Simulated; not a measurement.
# SnSe: structure types compared, part 3 of 4

Which of 2 starting structures gives the lowest energy for SnSe? Each is relaxed alike.

DFT r2SCAN, scalar-relativistic, plane waves, PAW. Earlier steps stand in the parts before.

### Step 7. Relaxing cell and atoms (candidate B)

input.yaml reads:

```yaml
crystal:
  lattice:
    - [6.1927406795, 0.0, 0.0]
    - [-3.0963703398, 5.3630707475, 0.0]
    - [0.0, 0.0, 4.9964157755]
  atoms:
    - { symbol: Sn, position: [0.5, 0.0, 0.0] }
    - { symbol: Sn, position: [0.5, 0.5, 0.0] }
    - { symbol: Sn, position: [0.0, 0.5, 0.0] }
    - { symbol: Se, position: [0.0, 0.0, 0.0] }
    - { symbol: Se, position: [0.3333333333, 0.6666666667, 0.5] }
    - { symbol: Se, position: [0.6666666667, 0.3333333333, 0.5] }
basis:
  ecutwfc: 500
kpoints:
  mp_grid: { grid: [6, 6, 8] }
hamiltonian:
  xc: r2scan
scf:
  occupations: { method: gaussian, width: 0.1 }
output:
  forces: true
  stress: true
  eigenvalues: true
relax:
  adjacent_minimum: "off"
  f_tol: 0.01
  max_steps: 80
  cell: { stress_tol: 0.05 }
```

Launch:

```console
dft run input.yaml --threads 1 --pin off --max-ram 3072MiB --backend cpu --events-out ev --progress --plain --runs-dir out
```

The program printed:

```text
Warning: RAYON_NUM_THREADS=1 ignored (pool sized by the plan → 1); use --threads N
[... 10 set-up lines as earlier in the session ...]
Crystal: 6 atoms, lattice volume = 165.941 Å³
Basis set: ecut = 500 eV, 4279 PW (Γ), exchange–correlation on 192×192×160 points (64 copies of the dense FFT grid, shifted against one another)
Bands: 54, of which v1, the nominal top of the filled ones, is band 45 counted from 1 (44 counted from 0)
[... 1 set-up line as earlier in the session ...]
Space group: P6/mmm (ITA 191), of the structure as read, at distance tolerance 5.5e-5 Å
k-points: 35 of 288
[... 10 set-up lines as earlier in the session ...]
SCF iter   1: F=—  HF=-34549.968005 eV  |F-HF|=—  |Δ(HF+E_count)|=         —  Δρ=6.90e-3  dr2=1.64e-1  dr2_τ=7.36e-3  ethr=1.77e-3  ⟨swp⟩=6.6  Hψ=7170  notcnv=0  defer=17
preconditioner: auto → LDOS  [metal: Δε(μ)=0.101 eV  Ē_g=17.416 eV  σ=0.100 eV  W_gap=0.44  n_scr=44 (ndim 8)  ℏωp=22.3 eV  f_vac=0.094  D(μ)=3.19/eV (n_scr^D=20)  β→1.0]
SCF iter   2: F=—  HF=-34549.969185 eV  |F-HF|=—  |Δ(HF+E_count)|=   1.18e-3  Δρ=3.14e-3  dr2=1.72e-2  dr2_τ=1.74e-3  ethr=1.82e-4  ⟨swp⟩=2.0  Hψ=3854  notcnv=0  defer=101
SCF iter   3: F=—  HF=-34549.962566 eV  |F-HF|=—  |Δ(HF+E_count)|=   6.62e-3  Δρ=9.14e-4  dr2=3.41e-3  dr2_τ=2.05e-5  ethr=1.91e-5  ⟨swp⟩=2.0  Hψ=3385  notcnv=0  defer=101
SCF iter   4: F=—  HF=-34549.961693 eV  |F-HF|=—  |Δ(HF+E_count)|=   8.74e-4  Δρ=2.37e-4  dr2=1.66e-4  dr2_τ=5.15e-6  ethr=3.79e-6  ⟨swp⟩=2.0  Hψ=3294  notcnv=0  defer=101
SCF iter   5: F=—  HF=-34549.961660 eV  |F-HF|=—  |Δ(HF+E_count)|=   3.25e-5  Δρ=4.65e-5  dr2=3.58e-6  dr2_τ=1.20e-7  ethr=1.84e-7  ⟨swp⟩=2.0  Hψ=3293  notcnv=0  defer=101
SCF iter   6: F=—  HF=-34549.961629 eV  |F-HF|=—  |Δ(HF+E_count)|=   3.13e-5  Δρ=2.17e-5  dr2=6.85e-7  dr2_τ=1.06e-8  ethr=3.98e-9  ⟨swp⟩=2.0  Hψ=2850  notcnv=0  defer=101
SCF iter   7: F=-34549.961630 eV  HF=-34549.961630 eV  |F-HF|=4.37e-8  |Δ(HF+E_count)|=   8.54e-7  Δρ=6.80e-6  dr2=8.01e-8  dr2_τ=2.35e-9  ethr=1.11e-10  ⟨swp⟩=9.3  Hψ=9293  notcnv=0
SCF 1 converged in 7 iterations: F = -34549.961630 eV  dr2 = 8.01e-8
relax step   1: F+E_penalty+E_count = -34549.96162974 eV  Δ(F+E_penalty+E_count) = +0.000e0 eV  max|allowed force component| = 2.409e-17 eV/Å  Δτ_max = 0.0000 Å  P = +0.309 GPa  Ω = 165.941 Å³  (7 SCF iters, dr2 threshold 1.00e-7 eV, accepted)
Crystal: 6 atoms, lattice volume = 166.196 Å³
Basis set: ecut = 500 eV, 4259 PW (Γ), exchange–correlation on 192×192×160 points (64 copies of the dense FFT grid, shifted against one another)
[... 2 set-up lines as earlier in the session ...]
iter 1 solved again at ethr=4.69e-5 eV; its pass at ethr=3.10e-3 eV (dr2=4.22e-2 eV) is discarded
SCF iter   1: F=—  HF=-34550.389017 eV  |F-HF|=—  |Δ(HF+E_count)|=         —  Δρ=3.54e-3  dr2=4.31e-2  dr2_τ=3.57e-2  ethr=4.69e-5  ⟨swp⟩=2.1  Hψ=9844  notcnv=0
preconditioner: auto → LDOS  [insulator: Δε(μ)=0.113 eV  Ē_g=17.438 eV  σ=0.100 eV  W_gap=0.57  n_scr=44 (ndim 8)  ℏωp=22.3 eV  f_vac=0.094  D(μ)=2.01/eV (n_scr^D=8)  ε∞_Penn≈2.6  β→1.0]
SCF iter   2: F=—  HF=-34550.476261 eV  |F-HF|=—  |Δ(HF+E_count)|=   8.72e-2  Δρ=1.64e-3  dr2=6.14e-3  dr2_τ=4.52e-4  ethr=4.69e-5  ⟨swp⟩=2.3  Hψ=3364  notcnv=0
SCF iter   3: F=—  HF=-34550.477002 eV  |F-HF|=—  |Δ(HF+E_count)|=   7.42e-4  Δρ=4.60e-4  dr2=3.50e-4  dr2_τ=3.82e-6  ethr=6.82e-6  ⟨swp⟩=2.8  Hψ=3370  notcnv=0
SCF iter   4: F=—  HF=-34550.477349 eV  |F-HF|=—  |Δ(HF+E_count)|=   3.47e-4  Δρ=2.09e-4  dr2=5.52e-5  dr2_τ=1.24e-6  ethr=3.89e-7  ⟨swp⟩=2.0  Hψ=3460  notcnv=0
SCF iter   5: F=—  HF=-34550.477315 eV  |F-HF|=—  |Δ(HF+E_count)|=   3.41e-5  Δρ=3.64e-5  dr2=2.16e-6  dr2_τ=7.23e-8  ethr=6.14e-8  ⟨swp⟩=2.0  Hψ=3448  notcnv=0
SCF iter   6: F=-34550.477318 eV  HF=-34550.477318 eV  |F-HF|=6.86e-8  |Δ(HF+E_count)|=   3.27e-6  Δρ=1.27e-5  dr2=2.97e-7  dr2_τ=1.61e-8  ethr=6.67e-10  ⟨swp⟩=8.3  Hψ=9003  notcnv=0
the search or the solves at the SCF's close seem to have found levels that the self-consistency loop had missed (the run counts 2). By its estimate they hold under 1e-12 electrons; where the run keeps them, the occupations were computed again with them
SCF 2 converged in 6 iterations: F = -34550.477318 eV  dr2 = 2.97e-7
relax step   2: F+E_penalty+E_count = -34550.47731841 eV  Δ(F+E_penalty+E_count) = -5.157e-1 eV  max|allowed force component| = 9.637e-18 eV/Å  Δτ_max = 0.0000 Å  P = +0.339 GPa  Ω = 166.196 Å³  energy of the carried Pulay correction = -2.134e-5 eV  (6 SCF iters, dr2 threshold 6.00e-7 eV, accepted)
Crystal: 6 atoms, lattice volume = 166.217 Å³
Basis set: ecut = 500 eV, 4235 PW (Γ), exchange–correlation on 192×192×160 points (64 copies of the dense FFT grid, shifted against one another)
iter 1 solved again at ethr=4.01e-5 eV; its pass at ethr=3.10e-3 eV (dr2=3.61e-2 eV) is discarded
SCF iter   1: F=—  HF=-34550.582790 eV  |F-HF|=—  |Δ(HF+E_count)|=         —  Δρ=3.42e-3  dr2=3.72e-2  dr2_τ=3.60e-2  ethr=4.01e-5  ⟨swp⟩=2.1  Hψ=10537  notcnv=0
preconditioner: auto → Kerker (q_TF=auto, 2.463 Å⁻¹)  [metal: Δε(μ)=0.129 eV  Ē_g=17.443 eV  σ=0.100 eV  W_gap=0.50  n_scr=44 (ndim 8)  ℏωp=22.3 eV  f_vac=0.090  D(μ)=1.01/eV (n_scr^D=0)]
SCF iter   2: F=—  HF=-34550.666641 eV  |F-HF|=—  |Δ(HF+E_count)|=   8.39e-2  Δρ=1.83e-3  dr2=8.28e-3  dr2_τ=2.44e-4  ethr=4.01e-5  ⟨swp⟩=2.0  Hψ=3031  notcnv=0
SCF iter   3: F=—  HF=-34550.667917 eV  |F-HF|=—  |Δ(HF+E_count)|=   1.28e-3  Δρ=9.93e-4  dr2=3.83e-3  dr2_τ=4.86e-5  ethr=9.20e-6  ⟨swp⟩=2.1  Hψ=2872  notcnv=0
SCF iter   4: F=—  HF=-34550.668547 eV  |F-HF|=—  |Δ(HF+E_count)|=   6.30e-4  Δρ=3.57e-4  dr2=5.51e-4  dr2_τ=4.54e-6  ethr=4.26e-6  ⟨swp⟩=2.0  Hψ=3115  notcnv=0
SCF iter   5: F=—  HF=-34550.668660 eV  |F-HF|=—  |Δ(HF+E_count)|=   1.13e-4  Δρ=2.26e-4  dr2=1.87e-4  dr2_τ=1.35e-6  ethr=6.12e-7  ⟨swp⟩=2.0  Hψ=3115  notcnv=0
SCF iter   6: F=—  HF=-34550.668735 eV  |F-HF|=—  |Δ(HF+E_count)|=   7.49e-5  Δρ=7.01e-5  dr2=2.53e-5  dr2_τ=5.06e-7  ethr=2.08e-7  ⟨swp⟩=2.0  Hψ=3465  notcnv=0
SCF iter   7: F=—  HF=-34550.668732 eV  |F-HF|=—  |Δ(HF+E_count)|=   3.28e-6  Δρ=4.93e-5  dr2=1.16e-5  dr2_τ=6.00e-8  ethr=2.81e-8  ⟨swp⟩=2.0  Hψ=3461  notcnv=0
SCF iter   8: F=—  HF=-34550.668733 eV  |F-HF|=—  |Δ(HF+E_count)|=   1.23e-6  Δρ=1.95e-5  dr2=1.98e-6  dr2_τ=7.87e-9  ethr=1.29e-8  ⟨swp⟩=2.0  Hψ=2362  notcnv=0
SCF iter   9: F=-34550.668733 eV  HF=-34550.668733 eV  |F-HF|=1.62e-8  |Δ(HF+E_count)|=   1.32e-7  Δρ=7.68e-6  dr2=1.73e-7  dr2_τ=2.32e-9  ethr=6.67e-10  ⟨swp⟩=6.0  Hψ=7483  notcnv=0
SCF 3 converged in 9 iterations: F = -34550.668733 eV  dr2 = 1.73e-7
relax step   3: F+E_penalty+E_count = -34550.66873328 eV  Δ(F+E_penalty+E_count) = -1.914e-1 eV  max|allowed force component| = 1.118e-17 eV/Å  Δτ_max = 0.0000 Å  P = +1.208 GPa  Ω = 166.217 Å³  energy of the carried Pulay correction = -3.331e-5 eV  (9 SCF iters, dr2 threshold 6.00e-7 eV, accepted)
Crystal: 6 atoms, lattice volume = 170.762 Å³
Basis set: ecut = 500 eV, 4313 PW (Γ), exchange–correlation on 192×192×160 points (64 copies of the dense FFT grid, shifted against one another)
iter 1 solved again at ethr=1.71e-5 eV; its pass at ethr=3.10e-3 eV (dr2=1.54e-2 eV) is discarded
SCF iter   1: F=—  HF=-34550.656081 eV  |F-HF|=—  |Δ(HF+E_count)|=         —  Δρ=1.66e-3  dr2=1.50e-2  dr2_τ=7.29e-3  ethr=1.71e-5  ⟨swp⟩=2.0  Hψ=10012  notcnv=0
preconditioner: auto → Kerker (q_TF=auto, 2.452 Å⁻¹)  [metal: Δε(μ)=0.024 eV  Ē_g=17.317 eV  σ=0.100 eV  W_gap=0.14  n_scr=44 (ndim 8)  ℏωp=22.0 eV  f_vac=0.095  D(μ)=0.55/eV (n_scr^D=0)]
SCF iter   2: F=—  HF=-34550.687555 eV  |F-HF|=—  |Δ(HF+E_count)|=   3.15e-2  Δρ=4.63e-4  dr2=1.03e-3  dr2_τ=1.10e-4  ethr=1.67e-5  ⟨swp⟩=2.0  Hψ=2505  notcnv=0
SCF iter   3: F=—  HF=-34550.687544 eV  |F-HF|=—  |Δ(HF+E_count)|=   1.02e-5  Δρ=3.31e-4  dr2=7.12e-4  dr2_τ=3.91e-6  ethr=1.14e-6  ⟨swp⟩=2.1  Hψ=3143  notcnv=0
SCF iter   4: F=—  HF=-34550.687444 eV  |F-HF|=—  |Δ(HF+E_count)|=   1.00e-4  Δρ=1.66e-4  dr2=2.36e-4  dr2_τ=6.80e-7  ethr=7.92e-7  ⟨swp⟩=1.8  Hψ=2478  notcnv=0
SCF iter   5: F=—  HF=-34550.687371 eV  |F-HF|=—  |Δ(HF+E_count)|=   7.33e-5  Δρ=9.26e-5  dr2=3.70e-5  dr2_τ=2.09e-7  ethr=2.62e-7  ⟨swp⟩=2.0  Hψ=3089  notcnv=0
SCF iter   6: F=—  HF=-34550.687371 eV  |F-HF|=—  |Δ(HF+E_count)|=   3.12e-7  Δρ=4.67e-5  dr2=9.47e-6  dr2_τ=1.66e-7  ethr=4.11e-8  ⟨swp⟩=2.0  Hψ=3465  notcnv=0
SCF iter   7: F=—  HF=-34550.687370 eV  |F-HF|=—  |Δ(HF+E_count)|=   8.64e-7  Δρ=2.06e-5  dr2=1.55e-6  dr2_τ=1.48e-8  ethr=1.05e-8  ⟨swp⟩=2.0  Hψ=3465  notcnv=0
SCF iter   8: F=-34550.687371 eV  HF=-34550.687371 eV  |F-HF|=6.19e-8  |Δ(HF+E_count)|=   1.02e-6  Δρ=7.62e-6  dr2=2.19e-7  dr2_τ=2.59e-9  ethr=6.67e-10  ⟨swp⟩=5.7  Hψ=7945  notcnv=0
SCF 4 converged in 8 iterations: F = -34550.687371 eV  dr2 = 2.19e-7
relax step   4: F+E_penalty+E_count = -34550.68737131 eV  Δ(F+E_penalty+E_count) = -1.864e-2 eV  max|allowed force component| = 5.493e-18 eV/Å  Δτ_max = 0.0000 Å  P = -0.052 GPa  Ω = 170.762 Å³  energy of the carried Pulay correction = -2.108e-4 eV  (8 SCF iters, dr2 threshold 6.00e-7 eV, accepted)
Crystal: 6 atoms, lattice volume = 170.732 Å³
iter 1 solved again at ethr=4.75e-8 eV; its pass at ethr=3.10e-3 eV (dr2=4.28e-5 eV) is discarded
SCF iter   1: F=—  HF=-34550.687472 eV  |F-HF|=—  |Δ(HF+E_count)|=         —  Δρ=1.22e-4  dr2=4.30e-5  dr2_τ=6.60e-5  ethr=4.75e-8  ⟨swp⟩=3.4  Hψ=9661  notcnv=0
preconditioner: auto → Kerker (q_TF=auto, 2.452 Å⁻¹)  [metal: Δε(μ)=0.033 eV  Ē_g=17.327 eV  σ=0.100 eV  W_gap=0.18  n_scr=44 (ndim 8)  ℏωp=22.0 eV  f_vac=0.094  D(μ)=0.61/eV (n_scr^D=0)]
SCF iter   2: F=—  HF=-34550.687665 eV  |F-HF|=—  |Δ(HF+E_count)|=   1.92e-4  Δρ=7.47e-5  dr2=1.39e-5  dr2_τ=2.88e-7  ethr=4.75e-8  ⟨swp⟩=2.2  Hψ=2950  notcnv=0
SCF iter   3: F=—  HF=-34550.687666 eV  |F-HF|=—  |Δ(HF+E_count)|=   1.73e-6  Δρ=3.88e-5  dr2=6.20e-6  dr2_τ=7.06e-8  ethr=1.54e-8  ⟨swp⟩=2.1  Hψ=2895  notcnv=0
SCF iter   4: F=—  HF=-34550.687668 eV  |F-HF|=—  |Δ(HF+E_count)|=   1.26e-6  Δρ=1.50e-5  dr2=9.36e-7  dr2_τ=1.05e-8  ethr=6.89e-9  ⟨swp⟩=2.0  Hψ=3115  notcnv=0
SCF iter   5: F=—  HF=-34550.687668 eV  |F-HF|=—  |Δ(HF+E_count)|=   2.10e-7  Δρ=1.11e-5  dr2=5.27e-7  dr2_τ=4.32e-9  ethr=1.04e-9  ⟨swp⟩=2.0  Hψ=3465  notcnv=0
SCF iter   6: F=-34550.687668 eV  HF=-34550.687668 eV  |F-HF|=2.55e-8  |Δ(HF+E_count)|=   1.42e-7  Δρ=3.62e-6  dr2=6.81e-8  dr2_τ=9.16e-10  ethr=1.34e-10  ⟨swp⟩=3.1  Hψ=8323  notcnv=0
SCF 5 converged in 6 iterations: F = -34550.687668 eV  dr2 = 6.81e-8
relax step   5: F+E_penalty+E_count = -34550.68766785 eV  Δ(F+E_penalty+E_count) = -2.965e-4 eV  max|allowed force component| = 1.927e-18 eV/Å  Δτ_max = 0.0000 Å  P = +0.003 GPa  Ω = 170.732 Å³  energy of the carried Pulay correction = -2.102e-4 eV  (6 SCF iters, dr2 threshold 1.20e-7 eV, accepted)
Basis set: ecut = 500 eV, 4313 PW (Γ), exchange–correlation on 200×200×144 points (64 copies of the dense FFT grid, shifted against one another)
[... 1 set-up line as earlier in the session ...]
iter 1 solved again at ethr=1.49e-7 eV; its pass at ethr=3.10e-3 eV (dr2=1.34e-4 eV) is discarded
SCF iter   1: F=—  HF=-34550.684997 eV  |F-HF|=—  |Δ(HF+E_count)|=         —  Δρ=3.82e-4  dr2=5.47e-6  dr2_τ=3.07e-6  ethr=1.49e-7  ⟨swp⟩=3.0  Hψ=11482  notcnv=0
preconditioner: auto → Kerker (q_TF=auto, 2.452 Å⁻¹)  [metal: Δε(μ)=0.034 eV  Ē_g=17.326 eV  σ=0.100 eV  W_gap=0.19  n_scr=44 (ndim 8)  ℏωp=22.0 eV  f_vac=0.095  D(μ)=0.60/eV (n_scr^D=0)]
SCF iter   2: F=—  HF=-34550.687975 eV  |F-HF|=—  |Δ(HF+E_count)|=   2.98e-3  Δρ=1.93e-4  dr2=1.39e-6  dr2_τ=2.40e-5  ethr=6.08e-9  ⟨swp⟩=3.5  Hψ=3566  notcnv=0
SCF iter   3: F=—  HF=-34550.688624 eV  |F-HF|=—  |Δ(HF+E_count)|=   6.49e-4  Δρ=1.11e-5  dr2=3.78e-8  dr2_τ=7.12e-8  ethr=1.55e-9  ⟨swp⟩=2.0  Hψ=2804  notcnv=0
SCF iter   4: F=—  HF=-34550.688626 eV  |F-HF|=—  |Δ(HF+E_count)|=   2.08e-6  Δρ=2.45e-6  dr2=1.60e-8  dr2_τ=3.09e-10  ethr=4.20e-11  ⟨swp⟩=2.3  Hψ=3131  notcnv=0
SCF iter   5: F=—  HF=-34550.688626 eV  |F-HF|=—  |Δ(HF+E_count)|=   1.56e-8  Δρ=9.86e-7  dr2=6.93e-9  dr2_τ=5.18e-11  ethr=1.78e-11  ⟨swp⟩=2.0  Hψ=3115  notcnv=0
SCF iter   6: F=—  HF=-34550.688626 eV  |F-HF|=—  |Δ(HF+E_count)|=  1.02e-10  Δρ=6.00e-7  dr2=1.89e-9  dr2_τ=2.03e-11  ethr=7.70e-12  ⟨swp⟩=2.0  Hψ=3115  notcnv=0
SCF iter   7: F=—  HF=-34550.688626 eV  |F-HF|=—  |Δ(HF+E_count)|=  4.51e-10  Δρ=2.43e-7  dr2=3.62e-10  dr2_τ=3.99e-12  ethr=2.10e-12  ⟨swp⟩=2.0  Hψ=2397  notcnv=0
SCF iter   8: F=-34550.688626 eV  HF=-34550.688626 eV  |F-HF|=7.28e-12  |Δ(HF+E_count)|=  7.28e-12  Δρ=9.69e-8  dr2=3.74e-11  dr2_τ=2.63e-13  ethr=1.00e-12  ⟨swp⟩=3.1  Hψ=6457  notcnv=0
SCF 6 converged in 8 iterations: F = -34550.688626 eV  dr2 = 3.74e-11
relax step   6: F+E_penalty+E_count = -34550.68862615 eV  Δ(F+E_penalty+E_count) = -9.583e-4 eV  max|allowed force component| = 1.465e-17 eV/Å  Δτ_max = 0.0000 Å  P = +0.009 GPa  Ω = 170.732 Å³  stress off target by 1.08e-2 GPa  SCF on the basis re-selected at this cell (its energy is not comparable with the rows above)  (8 SCF iters)
basis re-selected at this cell: Δ(F+E_penalty+E_count) = -9.583e-4 eV, ΔP = +0.005 GPa vs the last step (what re-selecting the basis moved, of the pressure what is left beyond the Pulay correction that the steps carried, after the strain that the cell walked since its last selection, with what the two solves' SCF thresholds leave and, on support functions, any second-order correction that the steps lacked; it is no measure of the basis error at this ecutwfc). The dense FFT grid was sized anew with the basis: this SCF ran on 50×50×36 points, the steps before it on 48×48×40, so part of this shift can come from that change (see relax.cell in the input reference). This SCF's stress stands 1.08e-2 GPa from its target on what of the cell is left free (relax.cell.stress_tol is 5.00e-2 GPa) and its largest allowed force component is 1.46e-17 eV/Å (relax.f_tol is 1.00e-2 eV/Å): within both
SCF converged after 8 iterations
Free energy (F): -34550.688626 eV
Harris-Foulkes:  -34550.688626 eV  (|F-HF|=7.28e-12)
Internal energy: -34550.685627 eV  (E = F + TS)
E sigma→0 (E₀):  -34550.687127 eV
Entropy (-TS):   -0.002999 eV (-0.500 meV/atom)
Fermi energy:    7.840867 eV
--- Per-component energies (eV) ---
  E_band       = -1572.051645
  E_kinetic    = 909.035126
  E_local      = -10718.332570  (includes V_loc(G=0)·N_el)
  E_nonlocal   = -1885.067389
  E_hartree    = 5587.201248
  E_xc         = -1420.203941
  E_vxc        = -631.456245  (∫ρ·V_xc dr)
  E_paw        = -18243.517585  (= ΣΔE_a)
  E_vpaw       = -456.237498  (= ΣTr[D̂ρ^β])
  E_aug_tail   = -0.000634  (compensation charges beyond the density's cutoff)
  E_vtau       = 35.604799  (kinetic-family band-sum trace: ∫τ·v_τ [+ j·A + Jᵃ·Aᵃ] dr)
  E_ewald      = -8776.711531
  E_core_change = -3.088351  (= ΣΔE_core)
  E_smearing   = -0.002999  (= −TS)
  E_closure    = -0.000000  (closes the sum)
  Σ components = -34550.688626   (vs F -34550.688626, Δ=0.00e0)
--- Forces (eV/Å), atoms counted from 1 ---
  atom   1  Sn    -0.00000000     0.00000000     0.00000000
  atom   2  Sn    -0.00000000    -0.00000000     0.00000000
  atom   3  Sn     0.00000000     0.00000000     0.00000000
  atom   4  Se    -0.00000000    -0.00000000     0.00000000
  atom   5  Se     0.00000000     0.00000000     0.00000000
  atom   6  Se    -0.00000000    -0.00000000     0.00000000
  max |Σ_I F_I| component: 2.89e-18 eV/Å
--- Stress (GPa, compression-positive) ---
        0.010828       0.000000       0.000000
        0.000000       0.010828       0.000000
        0.000000       0.000000       0.004654
  P = ⅓ Tr σ = 0.0088 GPa (0.088 kbar)
--- Band table (eV; the first three rows and the last of 35) ---
  k-point 0: bands = ["-40.5907", "-40.5905", "-40.5627", "-40.5627", "-40.5627", "-40.5627", "-40.4713", "-40.4713", "-40.4710", "-40.4710", "-39.8273", "-39.8273", "-39.6628", "-39.6628", "-39.6089", "-14.6675", "-14.6429", "-14.6429", "-14.6043", "-14.5657", "-14.5429", "-14.5429", "-14.5156", "-14.5156", "-14.5000", "-14.4991", "-14.4991", "-14.4682", "-14.4682", "-14.4358", "-6.4632", "-5.4234", "-4.0960", "0.9048", "0.9048", "1.3805", "3.0885", "3.6058", "3.6058", "5.1726", "5.7679", "6.5396", "6.5396", "7.6532", "7.7394", "7.7394", "9.6426", "9.6426", "11.5085", "11.5085", "12.1880", "12.6859", "14.0605", "14.0605"]
  k-point 1: bands = ["-40.5907", "-40.5905", "-40.5628", "-40.5628", "-40.5627", "-40.5627", "-40.4713", "-40.4713", "-40.4710", "-40.4710", "-39.8273", "-39.8273", "-39.6628", "-39.6628", "-39.6089", "-14.6673", "-14.6427", "-14.6427", "-14.6077", "-14.5636", "-14.5436", "-14.5436", "-14.5150", "-14.5150", "-14.5002", "-14.4995", "-14.4995", "-14.4674", "-14.4674", "-14.4358", "-6.3896", "-5.3625", "-4.1094", "0.5380", "1.0156", "1.0156", "3.6882", "3.6882", "3.8796", "4.1154", "6.5131", "6.5131", "6.7652", "6.7652", "7.2837", "7.4952", "10.7121", "10.7121", "11.2313", "11.2313", "12.4367", "12.7317", "13.6145", "13.6145"]
  k-point 2: bands = ["-40.5907", "-40.5904", "-40.5628", "-40.5628", "-40.5627", "-40.5627", "-40.4713", "-40.4713", "-40.4710", "-40.4710", "-39.8273", "-39.8273", "-39.6628", "-39.6628", "-39.6088", "-14.6668", "-14.6424", "-14.6424", "-14.6161", "-14.5584", "-14.5451", "-14.5451", "-14.5135", "-14.5135", "-14.5006", "-14.5004", "-14.5004", "-14.4656", "-14.4656", "-14.4358", "-6.1874", "-5.2067", "-4.1614", "-0.5522", "1.3410", "1.3410", "2.6387", "3.9129", "3.9129", "5.3868", "5.3868", "5.6904", "6.4132", "6.4132", "7.2370", "9.1710", "10.6277", "10.6277", "12.2817", "12.2817", "12.6061", "12.8477", "13.4549", "13.4549"]
  k-point 34: bands = ["-40.5905", "-40.5905", "-40.5628", "-40.5627", "-40.5627", "-40.5626", "-40.4714", "-40.4711", "-40.4711", "-40.4709", "-39.8273", "-39.8273", "-39.6628", "-39.6628", "-39.6088", "-14.6142", "-14.5912", "-14.5912", "-14.5760", "-14.5760", "-14.5411", "-14.5411", "-14.5306", "-14.5187", "-14.5139", "-14.5139", "-14.5130", "-14.5029", "-14.5029", "-14.4897", "-5.4047", "-5.4047", "-4.1570", "-1.1340", "-1.1340", "2.1620", "3.3551", "4.7302", "4.7302", "4.7792", "4.7792", "6.5871", "6.8106", "7.6101", "7.6101", "8.9054", "9.6927", "9.6927", "10.5785", "11.7226", "11.7226", "12.5502", "12.5502", "12.7646"]
--- Relaxed structure (5 steps of the walk, 5 accepted, 1 SCFs on fresh bases) ---
  F+E_penalty+E_count = -34550.68862615 eV   max|allowed force component| = 1.465e-17 eV/Å   (the final SCF, on the basis selected at the relaxed cell)
  cell:  # Å, volume = 170.7323 Å³
    - [6.609585056284149, 3.0810617781008194e-11, 0.0]
    - [-3.3047925281687576, 5.724068567200666, 0.0]
    - [0.0, 0.0, 4.512702528454124]
  atoms:
    - { symbol: Sn, position: [0.4999999999999999, 0.0, 0.0] }
    - { symbol: Sn, position: [0.49999999999999994, 0.49999999999999994, 0.0] }
    - { symbol: Sn, position: [0.0, 0.4999999999999999, 0.0] }
    - { symbol: Se, position: [-7.674948769392761e-35, 5.361705147092225e-35, 0.0] }
    - { symbol: Se, position: [0.33333333333333326, 0.6666666666666666, 0.4999999999999999] }
    - { symbol: Se, position: [0.6666666666666666, 0.3333333333333333, 0.4999999999999999] }
```

Run time: 4.5 min. Hardware: 1 thread of Arm Neoverse V2, shared host; peak memory 0.98 GiB.

Step by step:

```
step  E - E(step 1) (eV/cell)  largest force component (eV/Å)  pressure (GPa)  volume (Å³)
   1                   0.0000                          0.0000            0.31       165.94
   2                  -0.5157                          0.0000            0.34       166.20
   3                  -0.7071                          0.0000            1.21       166.22
   4                  -0.7257                          0.0000           -0.05       170.76
   5                  -0.7260                          0.0000            0.00       170.73
   6                  -0.7270                          0.0000            0.01       170.73
```

Step 1 is the start. Step 6 repeats the geometry before it on a plane-wave basis chosen anew for that cell, so its energy need not be comparable with the rows above.

|  | before | after | change |
| --- | --- | --- | --- |
| a (Å) | 6.193 | 6.610 | +6.7 % |
| b (Å) | 6.193 | 6.610 | +6.7 % |
| c (Å) | 4.996 | 4.513 | -9.7 % |
| volume (Å³/atom) | 27.66 | 28.46 | +2.9 % |
| shortest distance (Å) | 3.072 | 2.955 | -3.8 % |
| space group (0.01 Å) | P6/mmm | P6/mmm | same |

Forces and stress were held to the start's 24 operations: a distortion of lower symmetry was not tested.

[end of part 3 of 4]
